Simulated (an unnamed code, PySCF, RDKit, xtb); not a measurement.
# C2OSe: from the formula to a structure, part 2 of 2

Task: start from the formula C2OSe, draw up candidate structures, narrow them down in stages, and characterise the one that lies lowest at 298.15 K.

xtb, the unnamed code and PySCF; isolated molecules.

## Step 13: Density, orbitals and dipole (PBE0/def2-TZVPD)

input.yaml

```yaml
crystal:
  periodic: [false, false, false]
  atoms:
    - {symbol: C, position_ang: [0.000000, 0.000000, -0.510818]}
    - {symbol: C, position_ang: [0.000000, 0.000000, 0.785321]}
    - {symbol: O, position_ang: [0.000000, 0.000000, 1.978497]}
    - {symbol: Se, position_ang: [0.000000, 0.000000, -2.253001]}
basis:
  gaussian:
    orbitals: def2-TZVPD
magnetization:
  spin_polarized: true
  initial_magnetization: 2
hamiltonian:
  xc: pbe0
output:
  forces: true
  orbitals: {seedname: orbitals}
```

Run with:

```
$ dft run input.yaml --threads 1 --pin off --max-ram 2610MiB --events-out events.jsonl --progress --plain --runs-dir runs
```

The log of the run, shortened:

```text
Warning: RAYON_NUM_THREADS=1 ignored (pool sized by the plan → 1); use --threads N
Functional definition: PBE0
  name "PBE0"
[...]
985 factors; their error is unknown
[...]
mean field -69457.52461174 eV, -2552.5169494803 hartree, gradient 5.4e-5 eV, S^2 2.014723; 0 other end points of the search recorded, 0 dependent functions left out
[...]
reference -69457.52464746 eV, -2552.5169507930 hartree; 28, 26 occupied and 143, 145 virtual orbitals, 985 factors
Total energy: -69457.52464746 eV, -2552.5169507930 hartree
Atom 0 at     0.000000     0.000000    -0.510818 Å, force    -0.000000     0.000000     0.167315 eV/Å
Atom 1 at     0.000000     0.000000     0.785321 Å, force     0.000000    -0.000000     0.826978 eV/Å
Atom 2 at     0.000000     0.000000     1.978497 Å, force     0.000000    -0.000000    -2.220462 eV/Å
Atom 3 at     0.000000     0.000000    -2.253001 Å, force     0.000000     0.000000     1.226169 eV/Å
Dipole moment:    -0.000000    -0.000000    -0.365318 e Å
```

Run time: 11 s. Hardware: 1 thread of Arm Neoverse V2, shared host.

## Step 14: Frequencies after a tight-binding relaxation (GFN2-xTB)

start.xyz

```xyz
4
c603t
C      0.000000     0.000000    -0.510818
C      0.000000     0.000000     0.785321
O      0.000000     0.000000     1.978497
Se     0.000000     0.000000    -2.253001
```

Run with:

```
$ xtb start.xyz --gfn 2 --ohess tight --uhf 2
```

The log of the run, shortened:

```text
* xtb version 6.7.1
[...]
          :  # basis functions                  22          :
[...]
          :  # electrons                        20          :
[...]
          :  Hamiltonian                  GFN2-xTB          :
[...]
          :  net charge                          0          :
          :  unpaired electrons                  2          :
[...]
   *** convergence criteria satisfied after 11 iterations ***
[...]
   *** GEOMETRY OPTIMIZATION CONVERGED AFTER 4 ITERATIONS ***
[...]
   *** convergence criteria satisfied after 3 iterations ***
[...]
         ::                     SUMMARY                     ::
         :::::::::::::::::::::::::::::::::::::::::::::::::::::
         :: total energy             -11.430449908771 Eh    ::
         :: gradient norm              0.000487818120 Eh/a0 ::
         :: HOMO-LUMO gap              5.165081002110 eV    ::
         ::.................................................::
         :: SCC energy               -11.577406111833 Eh    ::
         :: -> isotropic ES            0.012944003165 Eh    ::
         :: -> anisotropic ES          0.002136368580 Eh    ::
         :: -> anisotropic XC          0.003029878009 Eh    ::
         :: -> dispersion             -0.002233230553 Eh    ::
         :: repulsion energy           0.146956203062 Eh    ::
         :: add. restraining           0.000000000000 Eh    ::
         :: total charge              -0.000000000000 e     ::
         :::::::::::::::::::::::::::::::::::::::::::::::::::::
[...]
        11        1.0000           -0.3687485             -10.0342 (HOMO)
        12                         -0.1789352              -4.8691 (LUMO)
[...]
     #   Z          covCN         q      C6AA      α(0)
     1   6          1.961    -0.066    32.856     9.257
     2   6          1.848     0.226    25.850     8.213
     3   8          0.856    -0.229    18.552     5.775
     4  34          0.992     0.069   224.581    26.262
[...]
molecular dipole:
                 x           y           z       tot (Debye)
 q only:       -0.000      -0.000      -0.739
   full:       -0.000      -0.000      -0.796       2.023
molecular quadrupole (traceless):
[...]
          | TOTAL ENERGY              -11.430449908771 Eh   |
          | TOTAL ENTHALPY            -11.412840784016 Eh   |
          | TOTAL FREE ENERGY         -11.444675917445 Eh   |
          | GRADIENT NORM               0.000487769503 Eh/α |
[...]
```

## Step 15: Electronic excitations (TD-B3LYP/def2-SVPD)

run.py

```python
from pyscf import gto, dft, tdscf

mol = gto.M(
    atom=[
    ('C', (0.000000, 0.000000, -0.510818)),
    ('C', (0.000000, 0.000000, 0.785321)),
    ('O', (0.000000, 0.000000, 1.978497)),
    ('Se', (0.000000, 0.000000, -2.253001)),
],
    max_memory=1860,
    spin=2,
    verbose=3,
    basis='def2-svpd',
)

mf = dft.UKS(mol)
mf.xc = 'b3lyp'
mf = mf.density_fit(auxbasis='def2-universal-jkfit')
mf.max_cycle = 100
mf.grids.level = 2
mf.kernel()
if not mf.converged:
    mf = mf.newton().run(mf.mo_coeff, mf.mo_occ)

e_final = mf.e_tot
print(f'total energy: {e_final:.8f} hartree')

td = mf.TDA()
td.nstates = 5
td.kernel()
td.analyze()
roots = td.e * 27.211386
osc = td.oscillator_strength()
print('state   eV      nm      f')
for i, (w, f) in enumerate(zip(roots, osc), 1):
    print('%3d %9.4f %8.1f %9.5f' % (i, w, 1239.842 / w, f))
```

Run with:

```
$ OMP_NUM_THREADS=1 python run.py
```

The log of the run:

```text
WARN: HOMO -0.216277423713381 >= LUMO -0.216277423713384

converged SCF energy = -2552.55012494171  <S^2> = 2.0097603  2S+1 = 3.0064998
total energy: -2552.55012494 hartree
Excitation energies (eV)
[2.64779181 2.64779282 2.73698964 4.3168125  5.27634793]

** Excitation energies and oscillator strengths **
state   eV      nm      f
  1    2.6478    468.3   0.00000
  2    2.6478    468.3   0.00000
  3    2.7370    453.0   0.00000
  4    4.3168    287.2   0.18909
  5    5.2763    235.0   0.00175
```

The roots found:

| excited state | energy (eV) | strength |
| --- | --- | --- |
| 1 | 2.648 | 0.0000 |
| 2 | 2.648 | 0.0000 |
| 3 | 2.737 | 0.0000 |
| 4 | 4.317 | 0.1891 |
| 5 | 5.276 | 0.0018 |

## Step 16: The cation at the same geometry (PBE0/def2-TZVPD)

input.yaml: that of step 13 with these lines changed.

```diff
@@ -8,11 +8,5 @@
 basis:
-  gaussian:
-    orbitals: def2-TZVPD
-magnetization:
-  spin_polarized: true
-  initial_magnetization: 2
-hamiltonian:
-  xc: pbe0
-output:
-  forces: true
-  orbitals: {seedname: orbitals}
+  gaussian: {orbitals: def2-TZVPD}
+hamiltonian: {xc: {name: PBE0}}
+magnetization: {spin_polarized: true, initial_magnetization: 1}
+total_charge: 1
```

Run with:

```
$ dft run input.yaml --threads 1 --pin off --max-ram 2610MiB --events-out events.jsonl --progress --plain --runs-dir runs
```

The log of the run:

```text
Warning: RAYON_NUM_THREADS=1 ignored (pool sized by the plan → 1); use --threads N
[... 2 set-up lines as earlier in the session ...]
  parameter a = 0.25
  parameter kappa = 0.804
  parameter beta = 0.06672455060314922
  exchange = (1 - a)*pbe_x(kappa = kappa, mu = beta*pi^2/3) + a*exact_x
  correlation = pbe_c(beta = beta)
985 factors; their error is unknown
mean field evaluation 1: about -69419.3296 eV, gradient 7.1e1 eV
mean field evaluation 2: about -68980.6695 eV, gradient 2.1e2 eV
mean field evaluation 4: about -69431.6535 eV, gradient 6.4e1 eV
mean field evaluation 8: about -69447.9626 eV, gradient 3.0e-1 eV
mean field evaluation 16: about -69448.2672 eV, gradient 2.2e-2 eV
mean field evaluation 32: about -69448.2676 eV, gradient 2.4e-5 eV
mean field -69448.26757467 eV, -2552.1767596426 hartree, gradient 9.6e-6 eV, S^2 0.771480; 3 other end points of the search recorded, 0 dependent functions left out
reference -69448.26760109 eV, -2552.1767606134 hartree; 27, 26 occupied and 144, 145 virtual orbitals, 985 factors
Total energy: -69448.26760109 eV, -2552.1767606134 hartree
```

Run time: 26 s. Hardware: 1 thread of Arm Neoverse V2, shared host; peak memory 0.63 GiB.

Difference from the parent: 9.26 eV. Only this spin of the product was run; a higher spin can lie lower.

## Step 17: The anion at the same geometry (PBE0/def2-TZVPD)

input.yaml: that of step 16 with these lines changed.

```diff
@@ -8,5 +8,11 @@
 basis:
-  gaussian: {orbitals: def2-TZVPD}
-hamiltonian: {xc: {name: PBE0}}
-magnetization: {spin_polarized: true, initial_magnetization: 1}
-total_charge: 1
+  gaussian:
+    orbitals: def2-TZVPD
+total_charge: -1
+magnetization:
+  spin_polarized: true
+  initial_magnetization: 1
+hamiltonian:
+  xc: {name: PBE0}
+scf:
+  lower_state_search: off
```

Run with:

```
$ dft run input.yaml --threads 1 --pin off --max-ram 2610MiB --events-out events.jsonl --progress --plain --runs-dir runs
```

The log of the run, shortened:

```text
Warning: RAYON_NUM_THREADS=1 ignored (pool sized by the plan → 1); use --threads N
[... 2 set-up lines as earlier in the session ...]
[...]
985 factors; their error is unknown
[...]
mean field -69459.49165025 eV, -2552.5892368122 hartree, gradient 9.8e-6 eV, S^2 0.755867; 0 other end points of the search recorded, 0 dependent functions left out
reference -69459.49169216 eV, -2552.5892383523 hartree; 28, 27 occupied and 143, 144 virtual orbitals, 985 factors
Total energy: -69459.49169216 eV, -2552.5892383523 hartree
Checks for a lower state left out: stability, starts, cluster_reference, orbital_swaps, neighbouring_geometries, increment
```

It took 6 s on 1 thread of Arm Neoverse V2, shared host.

Parent less the species with the added electron: 1.97 eV.

## Step 18: The singlet at the same geometry (PBE0/def2-TZVPD)

input.yaml: that of step 17 with these lines changed.

```diff
@@ -10,9 +10,3 @@
     orbitals: def2-TZVPD
-total_charge: -1
-magnetization:
-  spin_polarized: true
-  initial_magnetization: 1
 hamiltonian:
   xc: {name: PBE0}
-scf:
-  lower_state_search: off
```

Run with:

```
$ dft run input.yaml --threads 1 --pin off --max-ram 2610MiB --events-out events.jsonl --progress --plain --runs-dir runs
```

The log of the run, shortened:

```text
Warning: RAYON_NUM_THREADS=1 ignored (pool sized by the plan → 1); use --threads N
[... 7 set-up lines as earlier in the session ...]
985 factors; their error is unknown
mean field evaluation 1: about -69447.2077 eV, gradient 6.0e1 eV
mean field evaluation 2: about -69367.7153 eV, gradient 1.5e2 eV
mean field evaluation 4: about -69454.6219 eV, gradient 3.0e1 eV
mean field evaluation 8: about -69456.4418 eV, gradient 9.2e-2 eV
mean field evaluation 16: about -69456.7444 eV, gradient 3.7e-5 eV
mean field -69456.74436221 eV, -2552.4882758389 hartree, gradient 3.7e-5 eV, S^2 0.000000; 0 other end points of the search recorded, 0 dependent functions left out
reference -69456.74439893 eV, -2552.4882771883 hartree; 27, 27 occupied and 144, 144 virtual orbitals, 985 factors
Total energy: -69456.74439893 eV, -2552.4882771883 hartree
```

It took 5.4 s on 1 thread of Arm Neoverse V2, shared host.

It lies 0.78 eV above the triplet.

## Step 19: Stability of the SCF solution (PBE0/def2-SVP)

run.py

```python
from pyscf import gto, dft

mol = gto.M(
    atom=[
    ('C', (0.000000, 0.000000, -0.510818)),
    ('C', (0.000000, 0.000000, 0.785321)),
    ('O', (0.000000, 0.000000, 1.978497)),
    ('Se', (0.000000, 0.000000, -2.253001)),
],
    verbose=3,
    max_memory=1860,
    basis='def2-svp',
    spin=2,
)

myscf = dft.UKS(mol)
myscf.xc = 'pbe0'
myscf = myscf.density_fit(auxbasis='def2-universal-jkfit')
myscf.max_cycle = 100
myscf.grids.level = 3
myscf.kernel()
if not myscf.converged:
    myscf = myscf.newton().run(myscf.mo_coeff, myscf.mo_occ)

e_tot = myscf.e_tot
print(f'total energy: {e_tot:.8f} hartree')
mo_i, mo_e, stable_i, stable_e = myscf.stability(internal=True, external=True, return_status=True)
print('stable: internal', stable_i, 'external', stable_e)
```

Run with:

```
$ OMP_NUM_THREADS=1 python run.py
```

The log of the run:

```text
WARN: HOMO -0.215722572849463 >= LUMO -0.215722572849465

converged SCF energy = -2552.05104867298  <S^2> = 2.012011  2S+1 = 3.0079967
total energy: -2552.05104867 hartree
<class 'pyscf.df.df_jk.DFUKS'> wavefunction is stable in the internal stability analysis
<class 'pyscf.df.df_jk.DFUKS'> wavefunction is stable in the real -> complex stability analysis
<class 'pyscf.df.df_jk.DFUKS'> wavefunction has an UHF/UKS -> GHF/GKS instability
stable: internal True external False
```

The stability test raises a flag; for an open shell a flag towards a general spinor solution can be the free rotation of the spin.

## Step 20: Summary of results

What follows sums up all 2 parts.

```
                                                       quantity                                                                   value
                                         lowest structure found                                                O=C=C=[Se], triplet, C∞v
                                                  next finalist                           O=C=C=[Se], singlet, 8.2 kcal/mol higher in G
                      share at equilibrium, among the finalists                                                                 100.0 %
                                                         funnel  11 starts, 6 minima at GFN2-xTB, 7 screening runs, 3 relaxed, 3 ranked
harmonic wavenumbers, lowest and highest (BLYP-D3(BJ)/def2-SVP)                                                       149 and 2155 cm⁻¹
                            rotational constants, same geometry                                                            0.05577 cm⁻¹
                                dipole moment (PBE0/def2-TZVPD)                                                                  1.75 D
           HOMO energy (highest over α and β) (PBE0/def2-TZVPD)                                                                -6.99 eV
            LUMO energy (lowest over α and β) (PBE0/def2-TZVPD)                                                                -4.00 eV
                         lowest excitation (TD-B3LYP/def2-SVPD)                                                     2.65 eV (f = 0.000)
             vertical ionisation energy (to the doublet cation)                                                                 9.26 eV
                                     vertical electron affinity                                                                 1.97 eV
                                  vertical singlet less triplet                                                                +0.78 eV
```

In words: The search ends on `O=C=C=[Se]`. Among the finalists first place is clear (8.2 kcal/mol); structures outside the list aren't covered. r2SCAN-D4/def2-SVP, BLYP-D3(BJ)/def2-SVP, HF/def2-TZVPP and MP2/def2-TZVPP already put its bonding pattern lowest among the structures in one piece. The closed-shell singlet of the same pattern is poorly described by one determinant, so the gap to it is too large. The stability test raises a flag; for an open shell a flag towards a general spinor solution can be the free rotation of the spin. The search is not exhaustive (a finite list of starts, one conformer a finalist), so a lower isomer can't be ruled out.
